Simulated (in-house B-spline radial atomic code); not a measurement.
# Os⁴⁹⁺: excited configurations

Wanted: excitation energies of Os⁴⁹⁺ as differences of total energies (ΔSCF).

Program: in-house B-spline radial atomic code version 1. Level of theory: Dirac-Hartree-Fock, average of configuration, Fermi nucleus, basis-set limit. These are calculated values, not measurements, unless marked.

## (1) The system

- element: osmium (Z = 76)
- charge: +49
- electrons: 27
- configuration: [Ar] 3d9
- Hamiltonian: Dirac-Coulomb
- nucleus: Fermi, rms radius 5.413 fm

Outer shells as boxes (Hund's rule):

[Ar] 3d9
```
[Ar] core
3d [↑↓][↑↓][↑↓][↑↓][↑ ]
```

The boxes draw the filling by Hund's rule, which heavy ions in jj coupling don't follow; these runs average over all states of the configuration.

The run's settings:

```ini
Z = 76
electrons = 27.0
configuration = [Ar] 3d9
hamiltonian = dirac
method = hf
spin_polarised = False
nucleus = fermi
rms_radius = 5.4126
mass_number = 192
atomic_mass = 191.961478765
speed_of_light = 137.035999084
```

The reference is known from an earlier run: -15443.590570 hartree in all. Up to eight levels, counted from the top:

| orbital | occupation | energy (eV) | <r> (bohr) |
| --- | --- | --- | --- |
| 2s1/2 | 2 | -15743.5 | 0.07400 |
| 2p1/2 | 2 | -15173.6 | 0.06118 |
| 2p3/2 | 4 | -13629.7 | 0.06926 |
| 3s1/2 | 2 | -5587.40 | 0.1884 |
| 3p1/2 | 2 | -5340.29 | 0.1784 |
| 3p3/2 | 4 | -4978.82 | 0.1918 |
| 3d3/2 | 3.6 | -4592.94 | 0.1667 |
| 3d5/2 | 5.4 | -4514.06 | 0.1709 |

## (2) Configuration [Ne] 3s2 3p5 3d9 5d1

The settings differ from step 1 so:

```diff
@@ -2,3 +2,3 @@
 electrons = 27.0
-configuration = [Ar] 3d9
+configuration = [Ne] 3s2 3p5 3d9 5d1
 hamiltonian = dirac
```

The program writes no log. Results of the run, from its result record (rounded, main fields):

```text
{
  "status": "converged",
  "scf [iteration, energy, orbital gradient]": [
    [1, -15226.4606613, 8.12],
    [2, -15309.4047557, 0.981],
    [3, -15310.6314881, 0.426],
    [4, -15310.8649838, 0.185],
    [5, -15310.9183089, 0.0262],
    [6, -15310.919281, 0.00015],
    [7, -15310.919281, 9.64e-07],
    [8, -15310.919281, 3.06e-08]
  ],
  "energy [hartree]": {"total": -15310.919281, "kinetic": 17555.1233431, "nuclear": -35251.9773267, "coulomb": 2610.52290281, "exact_exchange": -224.588200242},
  "breit [hartree]": {"gaunt": 19.45591, "retardation": -1.978654, "frequency_dependence": -0.3625944},
  "qed [hartree]": {"self_energy": 15.38548, "uehling": -2.986083, "wichmann_kroll": 0.1233681},
  "recoil [hartree]": 0.02862835,
  "total_with_corrections [hartree]": -15281.2532285,
  "orbitals [hartree, bohr; first row names the columns]": [
    ["name", "occ", "eps", "<r>"],
    ["1s1/2", 2.0, -2836.9186, 0.017729],
    ["2s1/2", 2.0, -582.17715, 0.073944],
    ["2p1/2", 2.0, -561.34311, 0.061182],
    ["2p3/2", 4.0, -504.51108, 0.069262],
    ["3s1/2", 2.0, -207.50565, 0.18776],
    ["3p1/2", 1.6667, -198.83091, 0.17764],
    ["3p3/2", 3.3333, -185.45034, 0.19086],
    ["3d3/2", 3.6, -171.4073, 0.16578],
    ["3d5/2", 5.4, -168.4831, 0.16988],
    ["5d3/2", 0.4, -54.914665, 0.6242],
    ["5d5/2", 0.6, -54.429539, 0.63043]
  ],
  "sum_r [bohr^k]": {"-1": 463.8769, "1": 4.032657, "2": 1.072137},
  "energy_minus_base [hartree]": 132.671289,
  "energy_minus_base_with_corrections [hartree]": 132.401984
}
```

It took 0.6 s on 1 thread, shared host.

energy_minus_base is the energy less that of the reference run.

Radial density 4πr²n(r) and radial functions P(r) = rR(r):

| r (bohr) | 4πr²n | 3p3/2 | 3d5/2 | 5d5/2 |
| --- | --- | --- | --- | --- |
| 0.00148 | 15.74 | 0.0134 | 0.0001 | 0.0000 |
| 0.00218 | 26.98 | 0.0274 | 0.0003 | 0.0001 |
| 0.00320 | 43.78 | 0.0550 | 0.0008 | 0.0004 |
| 0.00470 | 66.11 | 0.1087 | 0.0023 | 0.0012 |
| 0.00691 | 90.01 | 0.2092 | 0.0069 | 0.0035 |
| 0.0101 | 105.9 | 0.3830 | 0.0194 | 0.0098 |
| 0.0149 | 104.8 | 0.6688 | 0.0543 | 0.0273 |
| 0.0219 | 93.90 | 1.0560 | 0.1431 | 0.0715 |
| 0.0321 | 101.8 | 1.4285 | 0.3472 | 0.1716 |
| 0.0472 | 130.2 | 1.4717 | 0.7631 | 0.3668 |
| 0.0694 | 124.2 | 0.7226 | 1.4420 | 0.6484 |
| 0.102 | 96.40 | -0.8870 | 2.2033 | 0.8247 |
| 0.150 | 104.7 | -2.3472 | 2.5023 | 0.4571 |
| 0.220 | 66.74 | -2.2570 | 1.8760 | -0.5732 |
| 0.323 | 12.12 | -0.9847 | 0.7754 | -0.9888 |
| 0.474 | 0.6145 | -0.1592 | 0.1341 | 0.5445 |
| 0.696 | 2.357 | -0.0063 | 0.0064 | 1.5368 |
| 1.02 | 0.2811 | 0.0000 | 0.0000 | 0.5385 |
| 1.50 | 0.0008386 | 0.0000 | 0.0000 | 0.0298 |
| 2.21 | 1.613e-08 | 0.0000 | 0.0000 | 0.0001 |

Clear maxima of the radial density (full grid of the record): 0.012, 0.057, 0.15, 0.70 bohr.

X-ray form factor of the spherical density:

| sinθ/λ (1/Å) | f (electrons) |
| --- | --- |
| 0 | 27.000 |
| 0.1 | 26.921 |
| 0.2 | 26.692 |
| 0.3 | 26.327 |
| 0.4 | 25.851 |
| 0.6 | 24.670 |
| 0.8 | 23.325 |
| 1 | 21.903 |
| 1.4 | 18.863 |
| 1.8 | 15.667 |
| 2.5 | 10.881 |
| 4 | 6.012 |
| 6 | 3.990 |

## (3) [Ar] 3d8 4f1

The settings differ from step 2 so:

```diff
@@ -2,3 +2,3 @@
 electrons = 27.0
-configuration = [Ne] 3s2 3p5 3d9 5d1
+configuration = [Ar] 3d8 4f1
 hamiltonian = dirac
```

Result record:

```text
{
  "status": "converged",
  "scf [iteration, energy, orbital gradient]": [
    [1, -15276.7774168, 7.09],
    [2, -15356.6659501, 0.815],
    [3, -15357.7002712, 0.357],
    [4, -15357.8995581, 0.157],
    [5, -15357.9461261, 0.0196],
    [6, -15357.9468678, 6.72e-05],
    [7, -15357.9468678, 1.91e-06],
    [8, -15357.9468678, 3.39e-08]
  ],
  "energy [hartree]": {"total": -15357.9468678, "kinetic": 17617.4381155, "nuclear": -35385.220244, "coulomb": 2636.35666414, "exact_exchange": -226.521403438},
  "breit [hartree]": {"gaunt": 19.6086, "retardation": -2.001337, "frequency_dependence": -0.3724621},
  "qed [hartree]": {"self_energy": 15.40942, "uehling": -2.987484, "wichmann_kroll": 0.1234435},
  "recoil [hartree]": 0.02871444,
  "total_with_corrections [hartree]": -15328.1379683,
  "orbitals [hartree, bohr; first row names the columns]": [
    ["name", "occ", "eps", "<r>"],
    ["1s1/2", 2.0, -2835.4469, 0.017732],
    ["2s1/2", 2.0, -581.3485, 0.073946],
    ["2p1/2", 2.0, -560.47908, 0.061133],
    ["2p3/2", 4.0, -503.68124, 0.06919],
    ["3s1/2", 2.0, -206.78984, 0.18771],
    ["3p1/2", 2.0, -197.76845, 0.1777],
    ["3p3/2", 4.0, -184.36504, 0.19098],
    ["3d3/2", 3.2, -170.63555, 0.16574],
    ["3d5/2", 4.8, -167.69804, 0.16986],
    ["4f5/2", 0.42857, -81.440488, 0.33467],
    ["4f7/2", 0.57143, -81.153466, 0.33682]
  ],
  "sum_r [bohr^k]": {"-1": 465.6301, "1": 3.758716, "2": 0.7588163},
  "energy_minus_base [hartree]": 85.6437021,
  "energy_minus_base_with_corrections [hartree]": 85.5172444
}
```

It took 0.64 s on 1 thread, shared host.

## (4) [Ar] 3d8 7p1

The settings differ from step 3 so:

```diff
@@ -2,3 +2,3 @@
 electrons = 27.0
-configuration = [Ar] 3d8 4f1
+configuration = [Ar] 3d8 7p1
 hamiltonian = dirac
```

Result record:

```text
{
  "status": "converged",
  "scf [iteration, energy, orbital gradient]": [
    [1, -15223.4240923, 7.09],
    [2, -15303.8643752, 0.845],
    [3, -15304.8518168, 0.372],
    [4, -15305.0438773, 0.165],
    [5, -15305.0892579, 0.0195],
    [6, -15305.0899435, 8.51e-05],
    [7, -15305.0899435, 1.52e-06],
    [8, -15305.0899435, 5.21e-08]
  ],
  "energy [hartree]": {"total": -15305.0899436, "kinetic": 17565.7339704, "nuclear": -35224.678857, "coulomb": 2579.51505942, "exact_exchange": -225.660116365},
  "breit [hartree]": {"gaunt": 19.60702, "retardation": -1.999107, "frequency_dependence": -0.3732298},
  "qed [hartree]": {"self_energy": 15.41216, "uehling": -2.987718, "wichmann_kroll": 0.1234542},
  "recoil [hartree]": 0.02869395,
  "total_with_corrections [hartree]": -15275.2786776,
  "orbitals [hartree, bohr; first row names the columns]": [
    ["name", "occ", "eps", "<r>"],
    ["1s1/2", 2.0, -2837.5834, 0.017732],
    ["2s1/2", 2.0, -583.56372, 0.073949],
    ["2p1/2", 2.0, -562.68158, 0.061136],
    ["2p3/2", 4.0, -505.89273, 0.069193],
    ["3s1/2", 2.0, -208.91312, 0.18752],
    ["3p1/2", 2.0, -199.90373, 0.1775],
    ["3p3/2", 4.0, -186.46893, 0.19072],
    ["3d3/2", 3.2, -172.77691, 0.1655],
    ["3d5/2", 4.8, -169.83323, 0.1696],
    ["7p1/2", 0.33333, -28.898687, 1.2789],
    ["7p3/2", 0.66667, -28.168244, 1.3126]
  ],
  "sum_r [bohr^k]": {"-1": 463.5177, "1": 4.720417, "2": 2.525041},
  "energy_minus_base [hartree]": 138.500626,
  "energy_minus_base_with_corrections [hartree]": 138.376535
}
```

It took 0.54 s on 1 thread, shared host.

## (5) Configuration [Ne] 3s2 3p5 3d9 4s1

The settings differ from step 4 so:

```diff
@@ -2,3 +2,3 @@
 electrons = 27.0
-configuration = [Ar] 3d8 7p1
+configuration = [Ne] 3s2 3p5 3d9 4s1
 hamiltonian = dirac
```

Result record:

```text
{
  "status": "converged",
  "scf [iteration, energy, orbital gradient]": [
    [1, -15274.6320628, 8.11],
    [2, -15356.9302365, 1.03],
    [3, -15358.063724, 0.454],
    [4, -15358.2806864, 0.2],
    [5, -15358.3308137, 0.0253],
    [6, -15358.3316673, 0.000127],
    [7, -15358.3316673, 2.03e-06],
    [8, -15358.3316673, 5.42e-08]
  ],
  "energy [hartree]": {"total": -15358.3316673, "kinetic": 17617.1363964, "nuclear": -35389.1547388, "coulomb": 2639.00433185, "exact_exchange": -225.317656797},
  "breit [hartree]": {"gaunt": 19.5194, "retardation": -1.984441, "frequency_dependence": -0.3614519},
  "qed [hartree]": {"self_energy": 15.46034, "uehling": -3.000033, "wichmann_kroll": 0.1239257},
  "recoil [hartree]": 0.02878403,
  "total_with_corrections [hartree]": -15328.5451401,
  "orbitals [hartree, bohr; first row names the columns]": [
    ["name", "occ", "eps", "<r>"],
    ["1s1/2", 2.0, -2835.5279, 0.01773],
    ["2s1/2", 2.0, -581.06931, 0.073944],
    ["2p1/2", 2.0, -560.15189, 0.061191],
    ["2p3/2", 4.0, -503.34392, 0.069272],
    ["3s1/2", 2.0, -206.61218, 0.1878],
    ["3p1/2", 1.6667, -197.85202, 0.17774],
    ["3p3/2", 3.3333, -184.48951, 0.19101],
    ["3d3/2", 3.6, -170.39403, 0.16593],
    ["3d5/2", 5.4, -167.4756, 0.17004],
    ["4s1/2", 1.0, -102.04158, 0.36981]
  ],
  "sum_r [bohr^k]": {"-1": 465.682, "1": 3.776734, "2": 0.7796054},
  "energy_minus_base [hartree]": 85.2589026,
  "energy_minus_base_with_corrections [hartree]": 85.1100726
}
```

Wall time 0.47 s (1 thread, shared host).

## (6) [Ne] 3s2 3p5 3d9 7p1

The settings differ from step 5 so:

```diff
@@ -2,3 +2,3 @@
 electrons = 27.0
-configuration = [Ne] 3s2 3p5 3d9 4s1
+configuration = [Ne] 3s2 3p5 3d9 7p1
 hamiltonian = dirac
```

Result record:

```text
{
  "status": "converged",
  "scf [iteration, energy, orbital gradient]": [
    [1, -15199.8928086, 8.15],
    [2, -15283.3716227, 0.978],
    [3, -15284.4430499, 0.429],
    [4, -15284.6502398, 0.189],
    [5, -15284.6987848, 0.025],
    [6, -15284.6995536, 0.000141],
    [7, -15284.6995536, 2.05e-06],
    [8, -15284.6995536, 6.41e-08]
  ],
  "energy [hartree]": {"total": -15284.6995536, "kinetic": 17529.3612499, "nuclear": -35174.7139308, "coulomb": 2584.99877489, "exact_exchange": -224.34564769},
  "breit [hartree]": {"gaunt": 19.44742, "retardation": -1.976232, "frequency_dependence": -0.363206},
  "qed [hartree]": {"self_energy": 15.38725, "uehling": -2.986293, "wichmann_kroll": 0.1233777},
  "recoil [hartree]": 0.02860111,
  "total_with_corrections [hartree]": -15255.0386347,
  "orbitals [hartree, bohr; first row names the columns]": [
    ["name", "occ", "eps", "<r>"],
    ["1s1/2", 2.0, -2837.9561, 0.01773],
    ["2s1/2", 2.0, -583.21483, 0.07394],
    ["2p1/2", 2.0, -562.38768, 0.061178],
    ["2p3/2", 4.0, -505.55122, 0.069256],
    ["3s1/2", 2.0, -208.42532, 0.18768],
    ["3p1/2", 1.6667, -199.76231, 0.17755],
    ["3p3/2", 3.3333, -186.3676, 0.19076],
    ["3d3/2", 3.6, -172.34692, 0.16569],
    ["3d5/2", 5.4, -169.4185, 0.16979],
    ["7p1/2", 0.33333, -28.889106, 1.2793],
    ["7p3/2", 0.66667, -28.158929, 1.313]
  ],
  "sum_r [bohr^k]": {"-1": 462.8603, "1": 4.70505, "2": 2.519826},
  "energy_minus_base [hartree]": 158.891016,
  "energy_minus_base_with_corrections [hartree]": 158.616578
}
```

Run time: 0.6 s. Hardware: 1 thread, shared host.

## (7) Energies above the reference

| net move | configuration | energy above the reference (eV) | with Breit, QED, recoil (eV) | largest <r> (bohr) |
| --- | --- | --- | --- | --- |
| 3p → 4s | [Ne] 3s2 3p5 3d9 4s1 | 2320.01 | 2315.96 | 0.370 |
| 3d → 4f | [Ar] 3d8 4f1 | 2330.48 | 2327.04 | 0.337 |
| 3p → 5d | [Ne] 3s2 3p5 3d9 5d1 | 3610.17 | 3602.84 | 0.630 |
| 3d → 7p | [Ar] 3d8 7p1 | 3768.79 | 3765.42 | 1.31 |
| 3p → 7p | [Ne] 3s2 3p5 3d9 7p1 | 4323.64 | 4316.18 | 1.31 |

Quantum defects of the promoted electron, δ = n − ζ/√(−2ε) with ζ = 50 and ε its orbital energy in hartree:

| promotion | δ |
| --- | --- |
| 3p → 4s | 0.500 |
| 3d → 4f | 0.078 |
| 3p → 5d | 0.216 |
| 3d → 7p | 0.367 |
| 3p → 7p | 0.366 |

**Reading.** At the bottom stands 3p → 4s (2320.01 eV), at the top 3p → 7p (4323.64 eV). Two partly filled shells share a symmetry and can mix in the average, which may lower the energy, for: 3p → 5d; 3p → 7p. These are averages over configurations, without correlation, not spectroscopic levels.
